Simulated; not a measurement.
# InSe: a closer look at a trial structure

This session takes a relaxed cell of InSe and sets out to compute bands, density of states and charges, tighten the relaxation, compute its phonons and repeat the electronic structure at other levels of theory.

Program: an electronic-structure code. Level of theory: DFT PBE, scalar-relativistic, plane waves, PAW, unless a step names another level. These are calculated values, not measurements.

2 further runs of the same task are left out: 1 that didn't finish, 1 set aside as unsound or not needed.

**1. The starting structure**

It takes space group R-3m (No. 166, trigonal). The conventional cell has a = 4.130 Å, b = 4.130 Å, c = 21.903 Å, α = 90.00°, β = 90.00°, γ = 120.00°. Around In (site symmetry -3m) lie 6 Se at 3.17 Å. Around In (site symmetry -3m) lie 6 Se at 2.85 Å. Se (site symmetry 3m) has 6 In at 2.85 to 3.17 Å as nearest neighbours.

Coordinates:

```cif
data_structure
_symmetry_space_group_name_H-M 'R-3m:H'
_symmetry_Int_Tables_number 166
_cell_length_a 4.1297
_cell_length_b 4.1297
_cell_length_c 21.9029
_cell_angle_alpha 90.000
_cell_angle_beta 90.000
_cell_angle_gamma 120.000
_cell_volume 323.50
loop_
_atom_site_label
_atom_site_type_symbol
_atom_site_symmetry_multiplicity
_atom_site_Wyckoff_symbol
_atom_site_fract_x
_atom_site_fract_y
_atom_site_fract_z
_atom_site_occupancy
In1 In 3 a 0.00000 0.00000 0.00000 1
In2 In 3 b 0.66667 0.33333 0.83333 1
Se1 Se 6 c 0.33333 0.66667 0.90440 1
```

It is the end of an earlier relaxation with the same method, from a generated guess; it is a trial structure. At a tolerance of 0.05 Å it has space group R-3m (No. 166); it has 26.96 Å³/atom, an uncorrected energy of -0.44 eV/atom over the elements.

**2. Static run: bands, density of states and charges**

The input, input.yaml:

```yaml
crystal:
  lattice:
    - [2.0648476722, 1.1921403594, 7.3009658797]
    - [-2.0648476722, 1.1921403594, 7.3009658797]
    - [0.0, -2.3842807187, 7.3009658797]
  atoms:
    - { symbol: In, position: [0.0, 0.0, 0.0] }
    - { symbol: In, position: [0.5, 0.5, 0.5] }
    - { symbol: Se, position: [0.2377340707, 0.2377340707, 0.2377340707] }
    - { symbol: Se, position: [0.7622659293, 0.7622659293, 0.7622659293] }
basis:
  ecutwfc: 420
kpoints:
  mp_grid: { grid: [12, 12, 12] }
  band_path:
    path:
      - [[0.0, 0.0, 0.0], [0.5, 0.5, 0.5], [0.81555861, 0.18444139, 0.5]]
      - [[0.5, -0.18444139, 0.18444139], [0.5, 0.0, 0.0], [0.0, 0.0, 0.0], [0.3422207, -0.3422207, 0.0]]
      - [[0.6577793, 0.0, 0.3422207], [0.5, 0.0, 0.5], [0.0, 0.0, 0.0]]
    npoints: 14
hamiltonian:
  xc: pbe
scf:
  occupations: { method: gaussian, width: 0.1 }
  n_extra_bands: 10
output:
  forces: true
  stress: true
  eigenvalues: true
  populations: true
  dos: { projected: true, de: 0.02, nscf_kmesh: { grid: [15, 15, 15] } }
  bader: true
  write_density: true
  write_potential: true
  elf: true
  volumetric_format: npy
```

Run with:

```sh
$ dft run input.yaml --threads 1 --pin off --max-ram 3072MiB --backend cpu --events-out ev --progress --plain --runs-dir out
```

The log of the run:

```text
Warning: RAYON_NUM_THREADS=1 ignored (pool sized by the plan → 1); use --threads N
basis.fft_grid_basis auto: the FFT boxes are laid along the combinations [[1, -1, 0], [0, 1, 0], [0, -1, 1]] of the cell's own vectors, 4.130, 7.680 and 4.130 Å long. The dense box has 30×54×30 points. Along the cell's own vectors, as sized, it would have 54×54×54, 3.24 times as many. Of the 12 symmetry operations that the crystal satisfies within crystal.symmetry.tolerance (time reversal apart; of a slab, those that keep its plane) the dense box along the cell's own vectors carries 12, and the one as laid loses 8 of those. basis.fft_grid_basis: typed keeps the cell's own vectors: state it where this run's energies or levels are differenced outside the engine with another run's, or held beside a run that keeps those vectors. Those combinations have planes normal to reciprocal vector 3, as the cell's own vectors have. Each planar average written beside output.write_density, output.write_potential has a row for each plane of the box: 30. The volumetric files lie along those combinations, not along the cell's own vectors: a cube or XSF file states them, and fields.json those of NumPy files.
scf.n_extra_bands = 10 over 29 filled bands (N_el = 58.0): the run solves 39 bands
Engine: dft, x86_64-unknown-linux-gnu
Pseudopotentials: kind: paw
Pseudopotential: In, paw, valence charge 13, recommended cutoff 420 eV (normal), In.paw
Pseudopotential: Se, paw, valence charge 16, recommended cutoff 420 eV (normal), Se.paw
Functional definition: PBE
  parameter kappa = 0.804
  parameter beta = 0.06672455060314922
  exchange = pbe_x(kappa = kappa, mu = beta*pi^2/3)
  correlation = pbe_c(beta = beta)
Crystal: 4 atoms, lattice volume = 107.832 Å³
Basis set: ecut = 420 eV, 2095 PW (Γ), FFT grids on a1−a2, a2, −a2+a3, exchange–correlation on 60×108×60 points (8 copies of the dense FFT grid, shifted against one another)
Bands: 39, of which v1, the nominal top of the filled ones, is band 29 counted from 1 (28 counted from 0)
Symmetry: 12 space group operations
Space group: R-3m (ITA 166), of the structure as read, at distance tolerance 4.8e-5 Å
k-points: 189 of 1728
Non-local potential: In, projectors of the file, l = 0: 2, l = 1: 2, l = 2: 2, l = 3: 2
Non-local potential: Se, projectors of the file, l = 0: 2, l = 1: 2, l = 2: 3, l = 3: 1
PAW form: soft (Blöchl's): semilocal exchange-correlation on the pseudo side does not see the compensation charge
PAW one-centre angular grid: In, 590 points (default); XC on 64 Gauss nodes
PAW one-centre angular grid: Se, 590 points (default); XC on 64 Gauss nodes
Initial density: superposition of atomic densities (neutral atoms: chi_scale 0, normalization atom), corrected by the library's trained network
Initial wavefunctions: pseudopotential atomic-orbital guess
Functional: x = pbe(κ = 0.804, μ = 0.2195149727645171), c = pbe(β = 0.06672455060314922)
SCF iter   1: F=—  HF=-22135.604952 eV  |F-HF|=—  |Δ(HF+E_count)|=         —  Δρ=1.78e-3  dr2=3.95e-3  ethr=1.77e-3  ⟨swp⟩=7.0  Hψ=31058  notcnv=0  defer=229
preconditioner: auto → LDOS  [metal: Δε(μ)=0.038 eV  Ē_g=15.243 eV  σ=0.100 eV  W_gap=0.21  n_scr=28 (ndim 8)  ℏωp=22.0 eV  f_vac=0.023  D(μ)=0.52/eV (n_scr^D=2)  β→1.0]
SCF iter   2: F=—  HF=-22135.603076 eV  |F-HF|=—  |Δ(HF+E_count)|=   1.88e-3  Δρ=1.28e-3  dr2=1.98e-3  ethr=6.81e-6  ⟨swp⟩=2.0  Hψ=14366  notcnv=0  defer=269
SCF iter   3: F=—  HF=-22135.602287 eV  |F-HF|=—  |Δ(HF+E_count)|=   7.89e-4  Δρ=3.34e-4  dr2=2.49e-4  ethr=3.42e-6  ⟨swp⟩=2.2  Hψ=12452  notcnv=0  defer=269
SCF iter   4: F=—  HF=-22135.602214 eV  |F-HF|=—  |Δ(HF+E_count)|=   7.36e-5  Δρ=1.21e-4  dr2=1.96e-5  ethr=4.30e-7  ⟨swp⟩=2.0  Hψ=9580  notcnv=0  defer=269
SCF iter   5: F=—  HF=-22135.602200 eV  |F-HF|=—  |Δ(HF+E_count)|=   1.33e-5  Δρ=2.34e-5  dr2=4.94e-7  ethr=3.38e-8  ⟨swp⟩=2.1  Hψ=9878  notcnv=0  defer=269
SCF iter   6: F=-22135.602200 eV  HF=-22135.602200 eV  |F-HF|=1.23e-8  |Δ(HF+E_count)|=   5.15e-8  Δρ=5.15e-6  dr2=2.49e-8  ethr=1.72e-10  ⟨swp⟩=13.4  Hψ=57371  notcnv=0
SCF 1 converged in 6 iterations: F = -22135.602200 eV  dr2 = 2.49e-8
  Residual-converged pass: ⟨swp⟩=1.0  Hψ=8127  notcnv=0  max |occ|·‖R‖ = 7.0e-9 eV (tolerance 1.0e-8 eV)  dr2=2.49e-8  dr2_onsite=5.24e-9  max |Δocc| = 3.1e-10
NSCF: frozen V_eff on 101 k-points
NSCF: frozen V_eff on 344 k-points
SCF converged after 6 iterations
Free energy (F): -22135.602200 eV
Harris-Foulkes:  -22135.602200 eV  (|F-HF|=1.23e-8)
Internal energy: -22135.599566 eV  (E = F + TS)
E sigma→0 (E₀):  -22135.600883 eV
Entropy (-TS):   -0.002634 eV (-0.658 meV/atom)
Fermi energy:    8.628250 eV
--- Per-component energies (eV) ---
  E_band       = -844.113143
  E_kinetic    = 718.104848
  E_local      = -7325.693717  (includes V_loc(G=0)·N_el)
  E_nonlocal   = -457.240377
  E_hartree    = 3389.140273
  E_xc         = -638.943991
  E_vxc        = -394.394292  (∫ρ·V_xc dr)
  E_paw        = -12128.977176  (= ΣΔE_a)
  E_vpaw       = -163.165680  (= ΣTr[D̂ρ^β])
  E_aug_tail   = -0.001129  (compensation charges beyond the density's cutoff)
  E_ewald      = -5691.988297
  E_smearing   = -0.002634  (= −TS)
  E_closure    = 0.000000  (closes the sum)
  Σ components = -22135.602200   (vs F -22135.602200, Δ=0.00e0)
--- Forces (eV/Å), atoms counted from 1 ---
  atom   1  In     0.00000000    -0.00000000    -0.00000000
  atom   2  In    -0.00000000    -0.00000000    -0.00000000
  atom   3  Se     0.00000000    -0.00000000    -0.00143464
  atom   4  Se     0.00000000     0.00000000     0.00143464
  max |Σ_I F_I| component: 2.17e-19 eV/Å
--- Stress (GPa, compression-positive) ---
       -0.004276       0.000000       0.000000
        0.000000      -0.004276      -0.000000
        0.000000      -0.000000      -0.012050
  P = ⅓ Tr σ = -0.0069 GPa (-0.069 kbar)
--- Band table (eV; the first three rows and the last of 189) ---
  k-point 0: bands = ["-39.0633", "-39.0633", "-39.0631", "-39.0631", "-39.0625", "-39.0625", "-39.0603", "-39.0603", "-39.0603", "-39.0603", "-6.2683", "-6.2683", "-6.2347", "-6.1960", "-6.1960", "-5.7580", "-5.7580", "-5.7423", "-5.7119", "-5.7119", "-5.1346", "-4.2990", "1.8621", "5.4720", "6.4195", "6.8714", "6.8714", "7.1129", "7.1129", "10.1035", "10.8181", "11.9115", "11.9115", "14.4863", "14.8387", "14.8387", "15.0715", "15.5812", "15.5812"]
  k-point 1: bands = ["-39.0633", "-39.0632", "-39.0631", "-39.0631", "-39.0625", "-39.0625", "-39.0603", "-39.0603", "-39.0603", "-39.0603", "-6.2872", "-6.2658", "-6.2313", "-6.1986", "-6.1952", "-5.7607", "-5.7548", "-5.7393", "-5.7180", "-5.7124", "-5.0924", "-4.2445", "1.9391", "5.0548", "6.3225", "6.7448", "6.7778", "7.1048", "7.2843", "10.2782", "10.5025", "12.0649", "12.5018", "13.8484", "14.3933", "14.5195", "15.0676", "15.5656", "15.9966"]
  k-point 2: bands = ["-39.0633", "-39.0632", "-39.0631", "-39.0631", "-39.0625", "-39.0624", "-39.0603", "-39.0603", "-39.0603", "-39.0602", "-6.3390", "-6.2598", "-6.2229", "-6.2027", "-6.1920", "-5.7711", "-5.7460", "-5.7355", "-5.7267", "-5.7138", "-4.9638", "-4.1048", "2.1629", "4.3514", "5.6570", "6.4741", "6.5598", "7.0319", "7.9014", "9.6265", "11.2437", "12.3959", "12.4409", "13.3508", "14.0114", "14.0982", "14.6915", "16.0768", "16.7463"]
  k-point 188: bands = ["-39.0632", "-39.0632", "-39.0631", "-39.0631", "-39.0625", "-39.0625", "-39.0603", "-39.0603", "-39.0603", "-39.0603", "-6.2680", "-6.2680", "-6.2347", "-6.1957", "-6.1957", "-5.7583", "-5.7583", "-5.7343", "-5.7122", "-5.7122", "-5.0340", "-4.4651", "3.0449", "3.2002", "6.9133", "6.9133", "7.0456", "7.0456", "8.6672", "8.9293", "11.2569", "12.7296", "12.7296", "13.0706", "13.2184", "13.2184", "15.9009", "16.0589", "16.4508"]
--- Löwdin populations: 4 sites ---
  site symbol       q [e]
     0     In     12.8468
     1     In     12.6720
     2     Se     16.2033
     3     Se     16.2033
  spilling = 0.001287 (of n_electrons = 58.000000)
--- Bader charges: 4 sites ---
  site symbol  charge [e]  shift [e]
     0     In      0.6240     0.0000
     1     In      1.0252     0.0003
     2     Se     -0.8246     0.0002
     3     Se     -0.8246     0.0002
  estimated error of the sums over rays = 3.9e-4 e
```

Wall time 3.7 min (1 thread of Intel Xeon Platinum 8259CL at 2.50GHz (Skylake/Cascade Lake), shared host); peak memory 1.1 GiB.

Site by site:

| atom | Löwdin electrons | Bader charge (e) | Bader volume (Å³) |
| --- | --- | --- | --- |
| In1 | 12.85 | +0.62 | 27.4 |
| In2 | 12.67 | +1.03 | 19.3 |
| Se3 | 16.20 | -0.82 | 30.6 |
| Se4 | 16.20 | -0.82 | 30.6 |

From bands.tsv, the levels nearest the Fermi level at the path's corners, in eV from the Fermi level:

```tsv
point	band 26	band 27	band 28	band 29	band 30	band 31	band 32	band 33
Γ	-1.76	-1.76	-1.51	-1.51	1.48	2.19	3.28	3.28
T	-1.72	-1.58	-1.58	0.04	0.30	2.63	4.10	4.10
H2	-3.81	-2.96	-2.52	-1.11	0.18	2.47	3.12	3.98
H0	-3.81	-2.96	-2.52	-1.11	0.18	2.47	3.12	3.98
L	-3.11	-2.93	-1.99	-1.19	-0.49	2.73	3.51	4.27
Γ	-1.76	-1.76	-1.51	-1.51	1.48	2.19	3.28	3.28
S0	-3.70	-3.13	-2.48	-1.07	0.45	2.02	3.37	3.91
S2	-3.70	-3.13	-2.48	-1.07	0.45	2.02	3.37	3.91
F	-3.31	-3.15	-1.74	-1.56	0.72	1.89	2.53	2.96
Γ	-1.76	-1.76	-1.51	-1.51	1.48	2.19	3.28	3.28
```

Counts of states by energy window (eV from the Fermi level), total and by projection:

| from | to | total | In 5s | In 5p | Se 4p |
| --- | --- | --- | --- | --- | --- |
| -6 | -5 | 2.08 | 0.83 | 0.24 | 0.90 |
| -5 | -4 | 1.25 | 0.27 | 0.27 | 0.66 |
| -4 | -3 | 2.44 | 0.19 | 0.57 | 1.64 |
| -3 | -2 | 3.36 | 0.16 | 0.57 | 2.57 |
| -2 | -1 | 2.26 | 0.26 | 0.20 | 1.75 |
| -1 | 0 | 1.13 | 0.37 | 0.11 | 0.60 |
| 0 | 1 | 1.71 | 0.58 | 0.44 | 0.58 |
| 1 | 2 | 0.81 | 0.17 | 0.36 | 0.20 |
| 2 | 3 | 1.80 | 0.10 | 1.22 | 0.24 |
| 3 | 4 | 3.12 | 0.10 | 2.20 | 0.38 |
| 4 | 5 | 2.34 | 0.06 | 1.36 | 0.35 |
| 5 | 6 | 3.27 | 0.03 | 1.69 | 0.58 |

Below -6 eV lie 45 or so more states.

The maps below are laid out on this run's own conventional cell (a, b, c = 4.130, 4.130, 21.903 Å).

Density in a lattice plane of the grid's cell (edges 4.13 and 21.90 Å, at 0.000 of the third edge), which holds In and Se.

Values in e/Å³, 12 rows by 6 columns:
```
 0.04  0.06  0.16  0.28  0.16  0.06
 0.11  0.10  0.14  0.23  0.14  0.10
23.49  1.53  0.17  0.05  0.17  1.52
 0.03  0.05  0.12  0.22  0.12  0.05
 0.04  0.06  0.16  0.27  0.17  0.06
13.03  2.38  0.15  0.08  0.15  2.38
 0.04  0.06  0.17  0.27  0.16  0.06
 0.03  0.05  0.12  0.22  0.12  0.05
23.49  1.52  0.17  0.05  0.17  1.53
 0.11  0.10  0.14  0.23  0.14  0.10
 0.04  0.06  0.16  0.28  0.16  0.06
12.90  2.40  0.13  0.04  0.13  2.40
```
Columns run along the first of these edges and rows up along the second, over one cell in 6 and 12 even steps from the bottom left corner. Atoms in the plane (fractional): In at (0.00, 0.00), In at (0.00, 0.50), Se at (0.00, 0.24), Se at (0.00, 0.76).

ELF in the same plane.

Ten even steps from '0' (0.00) to '9' (0.77):
```
322522
017971
002220
994249
396069
852325
002320
014641
226862
022122
226862
014641
002320
852325
396069
994249
002220
017971
322522
023032
```
Columns run along the first of these edges and rows up along the second, over one cell in 6 and 20 even steps from the bottom left corner. Atoms in the plane (fractional): In at (0.00, 0.00), In at (0.00, 0.50), Se at (0.00, 0.24), Se at (0.00, 0.76).

Both are smooth fields of the valence electrons: close to the nuclei they are not physical.

Maxima of ELF outside the ion cores: 0.81 in the shell around Se, 0.9 Å from Se.

(Part 1 of 3 ends here.)
